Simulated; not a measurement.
**YMn2: one candidate structure**

Where does YMn2 go from the start given, rutile type (P4_2/mnm, No. 136)?

Computed with an electronic-structure code (DFT PBE, scalar-relativistic, plane waves, PAW, unless a step's input says otherwise).

1 further run of the same task is left out (it didn't finish).

### Step 1. The system as given

The structure is tetragonal, space group P4_2/mnm (No. 136). The conventional cell has a = 5.340 Å, b = 5.340 Å, c = 3.439 Å, α = 90.00°, β = 90.00°, γ = 90.00°. Y (site symmetry mmm) has 6 Mn at 2.26 to 2.31 Å as nearest neighbours. Around Mn (site symmetry m2m) lie 3 Y at 2.26 to 2.31 Å.

Coordinates:

```cif
data_structure
_symmetry_space_group_name_H-M 'P4_2/mnm'
_symmetry_Int_Tables_number 136
_cell_length_a 5.3397
_cell_length_b 5.3397
_cell_length_c 3.4393
_cell_angle_alpha 90.000
_cell_angle_beta 90.000
_cell_angle_gamma 90.000
_cell_volume 98.06
loop_
_atom_site_label
_atom_site_type_symbol
_atom_site_symmetry_multiplicity
_atom_site_Wyckoff_symbol
_atom_site_fract_x
_atom_site_fract_y
_atom_site_fract_z
_atom_site_occupancy
Y1 Y 2 a 0.00000 0.00000 0.00000 1
Mn1 Mn 4 f 0.30600 0.30600 0.00000 1
```

### Step 2. A first look at the start

File input.yaml:

```yaml
crystal:
  lattice:
    - [5.3396877883, 0.0, 0.0]
    - [0.0, 5.3396877883, 0.0]
    - [0.0, 0.0, 3.4392982511]
  atoms:
    - { symbol: "Y", position: [0.0, 0.0, 0.0] }
    - { symbol: "Y", position: [0.5, 0.5, 0.5] }
    - { symbol: Mn, position: [0.306, 0.306, 0.0], spin: 4.0 }
    - { symbol: Mn, position: [0.194, 0.806, 0.5], spin: 4.0 }
    - { symbol: Mn, position: [0.694, 0.694, 0.0], spin: 4.0 }
    - { symbol: Mn, position: [0.806, 0.194, 0.5], spin: 4.0 }
basis:
  ecutwfc: 420
kpoints:
  mp_grid: { grid: [4, 4, 6] }
hamiltonian:
  xc: pbe
scf:
  occupations: { method: gaussian, width: 0.1 }
  lower_state_search: "off"
output:
  forces: true
  stress: true
  eigenvalues: true
  populations: true
magnetization:
  spin_polarized: true
```

Run with:

```bash
$ dft run input.yaml --threads 1 --pin off --max-ram 2560MiB --backend cpu --events-out ev --progress --plain --runs-dir out
```

Output (excerpt; [...] marks lines left out):

```text
[...]
SCF converged after 12 iterations
Magnetization: 9.8027 μB (45.9014 up, 36.0986 down)
Absolute magnetization: 11.1430 μB (∫|ρ↑−ρ↓|, with the PAW one-centre terms)
Spin contamination: 0.4497 ħ² per cell (⟨S²⟩ above its minimum at these occupations)
Per-site moments (μB) at R_I (Å): [(-0.1424333081777495, 0.9318637375712456), (-0.14243330817774935, 0.9318637375712454), (2.4371540174006365, 0.9318637375712456), (2.4371540174006348, 0.9318637375712456), (2.437154017400638, 0.9318637375712454), (2.4371540174006356, 0.9318637375712456)]
Free energy (F): -23277.524030 eV
[...]
E sigma→0 (E₀):  -23277.507477 eV
Entropy (-TS):   -0.033106 eV (-5.518 meV/atom)
[...]
  atom   4  Mn     0.81803747    -0.81803747     0.00000000
  atom   5  Mn     0.81803747     0.81803747     0.00000000
  atom   6  Mn    -0.81803747     0.81803747     0.00000000
[...]
--- Stress (GPa, compression-positive) ---
       21.955874       0.000000       0.000000
        0.000000      21.955874       0.000000
        0.000000       0.000000      47.895543
  P = ⅓ Tr σ = 30.6024 GPa (306.024 kbar)
--- Band table (eV; the first three rows and the last of 48) ---
[...]
--- Löwdin populations: 6 sites ---
  site symbol       q [e]    m [muB]
     0      Y     11.5257    -0.5362
     1      Y     11.5257    -0.5362
     2     Mn     14.6461     2.7293
     3     Mn     14.6461     2.7293
     4     Mn     14.6461     2.7293
     5     Mn     14.6461     2.7293
  spilling = 0.004440 (of n_electrons = 82.000000)
```

Wall time 31 s (1 thread of Intel Xeon Platinum 8259CL at 2.50GHz (Skylake/Cascade Lake), shared host); peak memory 0.55 GiB.

Per atom:

```tsv
atom	moment in the atom's sphere (μB)	Löwdin electrons
Y1	-0.14	11.53
Y2	-0.14	11.53
Mn3	2.44	14.65
Mn4	2.44	14.65
Mn5	2.44	14.65
Mn6	2.44	14.65
```

The Löwdin counts miss 0.36 of the 82 electrons, which the atomic orbitals do not span, so they are no charges.

Read-out: pressure 30.6 GPa, largest force 1.16 eV/Å, gap on this mesh none (metal). With stress or forces this large, a rough relaxation on a coarse mesh goes ahead of the careful one.

[end of part 1 of 3]
